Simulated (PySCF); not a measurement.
# C6H7NO: excited-state relaxation

Wanted: excited-state relaxation for C6H7NO (`C=CC(=O)C(=C)N=C`).

Programs: PySCF 2.14.0, with routines of our own; each step states its level. All values are computed. Atoms count from 0.

## 1. The system as given

15 atoms, charge 0, multiplicity 1; geometry from: GFN2-xTB.

## 2. Geometry optimisation at HF/6-31G*

Job settings and geometry (Å):

```
{"job": {"xc": "HF", "basis": "6-31G*", "grid": 1, "kind": "geom"}, "charge": 0, "multiplicity": 1}
C      2.109772    -1.006535    -1.780887
C      0.971369    -0.697541    -1.172020
C      0.914591     0.383459    -0.166823
O      1.878634     1.046182     0.154221
C     -0.427955     0.623565     0.447427
C     -0.674217     1.790316     1.056630
N     -1.392280    -0.336389     0.214545
C     -2.130760    -0.812060     1.110009
H      2.179183    -1.789273    -2.517083
H      3.013668    -0.467664    -1.543861
H      0.042904    -1.208369    -1.377816
H      0.093398     2.542271     1.101533
H     -1.643696     2.030179     1.458912
H     -2.049930    -0.564405     2.171327
H     -2.889096    -1.525746     0.821974
```

Launch:

```sh
$ OMP_NUM_THREADS=1 python excited_run.py task.json out
```

One launch serves the whole session: the jobs run in the order shown.

Output:

```text
step   0  E = -360.51935552  max force = 0.032015
step   1  E = -360.52232963  max force = 0.004620
step   2  E = -360.52180809  max force = 0.004621
step   3  E = -360.52253545  max force = 0.001792
step   4  E = -360.52251023  max force = 0.002540
step   5  E = -360.52260517  max force = 0.001171
step   6  E = -360.52258604  max force = 0.001215
step   7  E = -360.52261585  max force = 0.000617
step   8  E = -360.52261385  max force = 0.001012
step   9  E = -360.52262468  max force = 0.000313
optimisation converged
```

Run time: 32 s. Hardware: 1 thread of Arm Neoverse V2, shared host; peak memory 0.54 GiB.

Relaxation path: (the energy doesn't fall at every step)

```tsv
step	energy from step 0 (eV)	largest force component (eV/Å)
0	0.0000	1.6463
1	-0.0809	0.2376
2	-0.0667	0.2376
3	-0.0865	0.0921
4	-0.0858	0.1306
5	-0.0884	0.0602
6	-0.0879	0.0625
7	-0.0887	0.0317
8	-0.0887	0.0520
9	-0.0890	0.0161
```

Distances of close pairs at the start and the end, largest changes first:

```tsv
bond	before (Å)	after (Å)	change (Å)
C4–N6	1.380	1.409	+0.028
C2–O3	1.213	1.197	-0.016
C4–C5	1.339	1.324	-0.015
C1–C2	1.477	1.492	+0.015
C2–C4	1.496	1.508	+0.012
C7–H13	1.093	1.083	-0.010
C1–H10	1.080	1.072	-0.008
C0–C1	1.327	1.322	-0.006
```

The next job starts from the end point, and lists it.

```tsv
at the end point	value
point group (found at 0.08 Å tolerance)	C1
rotational constants (GHz, main isotopes)	3.681, 1.512, 1.114
dipole moment (D)	2.86
```

## 3. Excited-state relaxation: TDA HF/6-31G*

Job settings and geometry (Å):

```
{"job": {"kind": "xopt", "state": "S1", "method": "TDA", "freq": false, "xc": "HF", "basis": "6-31G*", "grid": 1}, "charge": 0, "multiplicity": 1}
C      2.155816    -0.990828    -1.780682
C      0.988450    -0.708962    -1.228915
C      0.883429     0.358500    -0.191971
O      1.829446     1.009412     0.145280
C     -0.468133     0.615426     0.426086
C     -0.686879     1.758000     1.058947
N     -1.457271    -0.360365     0.192807
C     -2.150211    -0.773497     1.148366
H      2.248759    -1.751806    -2.534116
H      3.046945    -0.465625    -1.491199
H      0.093218    -1.227016    -1.510435
H      0.102663     2.475916     1.159133
H     -1.655251     2.009229     1.450552
H     -2.006722    -0.446113     2.170889
H     -2.929057    -1.495183     0.962974
```

Method: TDA HF/6-31G* excited-state geometry optimisation, gas phase.

Output:

```text
final grid: 58688 points
cycle   1  E = -360.3349870584  dE =  2.036e+00  |g| = 8.273e-01  |ddm| = 3.796e+00
cycle   2  E = -360.4488009964  dE = -1.138e-01  |g| = 6.095e-01  |ddm| = 1.243e+00
cycle   3  E = -360.5185105299  dE = -6.971e-02  |g| = 9.815e-02  |ddm| = 5.828e-01
cycle   4  E = -360.5220571822  dE = -3.547e-03  |g| = 3.559e-02  |ddm| = 1.718e-01
cycle   5  E = -360.5225038075  dE = -4.466e-04  |g| = 1.379e-02  |ddm| = 4.847e-02
cycle   6  E = -360.5225961184  dE = -9.231e-05  |g| = 5.665e-03  |ddm| = 2.839e-02
cycle   7  E = -360.5226216415  dE = -2.552e-05  |g| = 2.169e-03  |ddm| = 1.730e-02
cycle   8  E = -360.5226243929  dE = -2.751e-06  |g| = 6.504e-04  |ddm| = 5.315e-03
cycle   9  E = -360.5226246508  dE = -2.579e-07  |g| = 1.845e-04  |ddm| = 1.496e-03
cycle  10  E = -360.5226246780  dE = -2.721e-08  |g| = 6.539e-05  |ddm| = 4.274e-04
cycle  11  E = -360.5226246815  dE = -3.507e-09  |g| = 2.192e-05  |ddm| = 1.654e-04
cycle  12  E = -360.5226246821  dE = -5.188e-10  |g| = 1.214e-05  |ddm| = 5.500e-05
converged SCF energy = -360.5226246821

vertical S1 at the ground-state geometry: 4.7523 eV
step    E(state)/Eh    max force   excitation/eV  root
  0    -360.34875018   0.066289     4.6582      1
  1    -360.35532922   0.011596     4.2527      1
  2    -360.35525730   0.005732     4.3271      1
  3    -360.35604546   0.003139     4.2826      1
  4    -360.35591817   0.003737     4.2818      1
  5    -360.35619344   0.001497     4.2704      1
  6    -360.35618806   0.002780     4.2780      1
  7    -360.35623590   0.000640     4.2726      1
  8    -360.35624680   0.000741     4.2692      1
  9    -360.35626357   0.000278     4.2696      1
 10    -360.35626902   0.000440     4.2661      1
optimisation converged
vertical emission 4.2661 eV, adiabatic 4.5268 eV, Stokes shift 0.4862 eV, reorganisation 0.2256 (excited) and 0.2607 eV (ground)
```

Wall time 55 s (1 thread of Arm Neoverse V2, shared host); peak memory 0.67 GiB.

In short:

```tsv
quantity	value
vertical absorption, S1	4.75 eV
adiabatic energy, S1	4.53 eV
vertical emission, S1	4.27 eV
Stokes shift, S1	0.49 eV
geometry moved (RMSD), S1	0.140 Å
```

Bonds of the start that changed most:

```tsv
bond	start (Å)	end (Å)
C2–O3	1.197	1.257
C2–C4	1.508	1.478
C1–C2	1.492	1.469
C4–C5	1.324	1.333
C0–C1	1.322	1.328
C5–H12	1.074	1.073
```

## 4. Excited-state relaxation: UKS HF/6-31G*

The job, as its differences from that of step 3:

```diff
@@ -1,2 +1,2 @@
-{"job": {"kind": "xopt", "state": "S1", "method": "TDA", "freq": false, "xc": "HF", "basis": "6-31G*", "grid": 1}, "charge": 0, "multiplicity": 1}
+{"job": {"kind": "xopt", "state": "T1", "method": "UKS", "freq": false, "xc": "HF", "basis": "6-31G*", "grid": 1}, "charge": 0, "multiplicity": 1}
 C      2.155816    -0.990828    -1.780682
```

Level: UKS HF/6-31G* excited-state geometry optimisation, gas phase.

Output:

```text
final grid: 58688 points
cycle   1  E = -360.3349870584  dE =  2.036e+00  |g| = 8.273e-01  |ddm| = 3.796e+00
cycle   2  E = -360.4488009964  dE = -1.138e-01  |g| = 6.095e-01  |ddm| = 1.243e+00
cycle   3  E = -360.5185105299  dE = -6.971e-02  |g| = 9.815e-02  |ddm| = 5.828e-01
cycle   4  E = -360.5220571822  dE = -3.547e-03  |g| = 3.559e-02  |ddm| = 1.718e-01
cycle   5  E = -360.5225038075  dE = -4.466e-04  |g| = 1.379e-02  |ddm| = 4.847e-02
cycle   6  E = -360.5225961184  dE = -9.231e-05  |g| = 5.665e-03  |ddm| = 2.839e-02
cycle   7  E = -360.5226216415  dE = -2.552e-05  |g| = 2.169e-03  |ddm| = 1.730e-02
cycle   8  E = -360.5226243929  dE = -2.751e-06  |g| = 6.504e-04  |ddm| = 5.315e-03
cycle   9  E = -360.5226246508  dE = -2.579e-07  |g| = 1.845e-04  |ddm| = 1.496e-03
cycle  10  E = -360.5226246780  dE = -2.721e-08  |g| = 6.539e-05  |ddm| = 4.274e-04
cycle  11  E = -360.5226246815  dE = -3.507e-09  |g| = 2.192e-05  |ddm| = 1.654e-04
cycle  12  E = -360.5226246821  dE = -5.188e-10  |g| = 1.214e-05  |ddm| = 5.500e-05
converged SCF energy = -360.5226246821

vertical T1 at the ground-state geometry: 2.7566 eV
step    E(state)/Eh    max force   <S^2>
  0    -360.41129664   0.225579    2.3401
  1    -360.46347436   0.019819    2.5257
  2    -360.47052828   0.028096    2.5806
  3    -360.47433948   0.019545    2.6306
  4    -360.47609515   0.010187    2.6283
  5    -360.47641730   0.006587    2.5998
  6    -360.47714576   0.004173    2.6030
  7    -360.47724964   0.004902    2.6028
  8    -360.47771583   0.002885    2.5946
  9    -360.47844944   0.005947    2.5902
 10    -360.48005967   0.007459    2.5843
 11    -360.47993668   0.009678    2.5978
 12    -360.48177695   0.005204    2.6035
 13    -360.48331171   0.009158    2.6289
 14    -360.48659857   0.005328    2.6505
 15    -360.48826827   0.006957    2.6642
 16    -360.48840395   0.006841    2.6512
 17    -360.48885966   0.003026    2.6513
 18    -360.48874293   0.003283    2.6410
 19    -360.48892133   0.000793    2.6437
 20    -360.48893353   0.000513    2.6436
 21    -360.48893469   0.000534    2.6435
 22    -360.48893877   0.000197    2.6430
optimisation converged
vertical emission -3.4190 eV, adiabatic 0.9166 eV, Stokes shift 6.1756 eV, reorganisation 1.8400 (excited) and 4.3356 eV (ground)
```

Wall time 2.5 min (1 thread of Arm Neoverse V2, shared host); peak memory 0.6 GiB.

Warnings kept with the result: 1 SCF or response steps did not converge.

From this job:

```tsv
quantity	value
vertical gap at the ground-state geometry, T1	2.76 eV
adiabatic energy, T1	0.92 eV
vertical gap at the relaxed geometry, T1	-3.42 eV
difference of the two gaps, T1	6.18 eV
geometry moved (RMSD), T1	0.623 Å
```

Bonds of the start that changed most:

```tsv
bond	start (Å)	end (Å)
C4–C5	1.324	1.486
C4–N6	1.409	1.343
N6–C7	1.251	1.308
C2–C4	1.508	1.464
C2–O3	1.197	1.232
C0–C1	1.322	1.345
```

## 5. What came out

| quantity | value |
| --- | --- |
| point group | C1 |
| rotational constants (main isotopes) | 3.68, 1.51, 1.11 GHz |
| vertical absorption, S1 (step 3, TDA HF/6-31G*) | 4.75 eV |
| adiabatic energy, S1 (step 3, TDA HF/6-31G*) | 4.53 eV |
| vertical emission, S1 (step 3, TDA HF/6-31G*) | 4.27 eV |
| Stokes shift, S1 (step 3, TDA HF/6-31G*) | 0.49 eV |
| vertical gap at the ground-state geometry, T1 (step 4, UKS HF/6-31G*) | 2.76 eV |
| adiabatic energy, T1 (step 4, UKS HF/6-31G*) | 0.92 eV |
| vertical gap at the relaxed geometry, T1 (step 4, UKS HF/6-31G*) | -3.42 eV |
| difference of the two gaps, T1 (step 4, UKS HF/6-31G*) | 6.18 eV |

**Reading.** Relaxing lowered the energy by 0.089 eV in 9 steps; the close pair that moved most is C4–N6, from 1.380 to 1.409 Å. Where no frequencies were run, the relaxed excited state may be a saddle. In step 3 (excited-state relaxation), among the bonds C2–O3 changes most, from 1.197 to 1.257 Å. In step 4 the harmonic model is doubtful. In step 4 the state is spin-contaminated. In step 4 the gap at the relaxed geometry is under 0.8 eV (below zero), where a single closed-shell reference fails, so that gap and differences built on it are unreliable. In step 4 (excited-state relaxation), among the bonds C4–C5 changes most, from 1.324 to 1.486 Å. The atoms move far more than that, so angles or torsions carry the main change. ΔSCF (UKS) and response values aren't on one footing and may follow different states, so their differences aren't method errors alone, and singlets and triplets from the two don't rank.
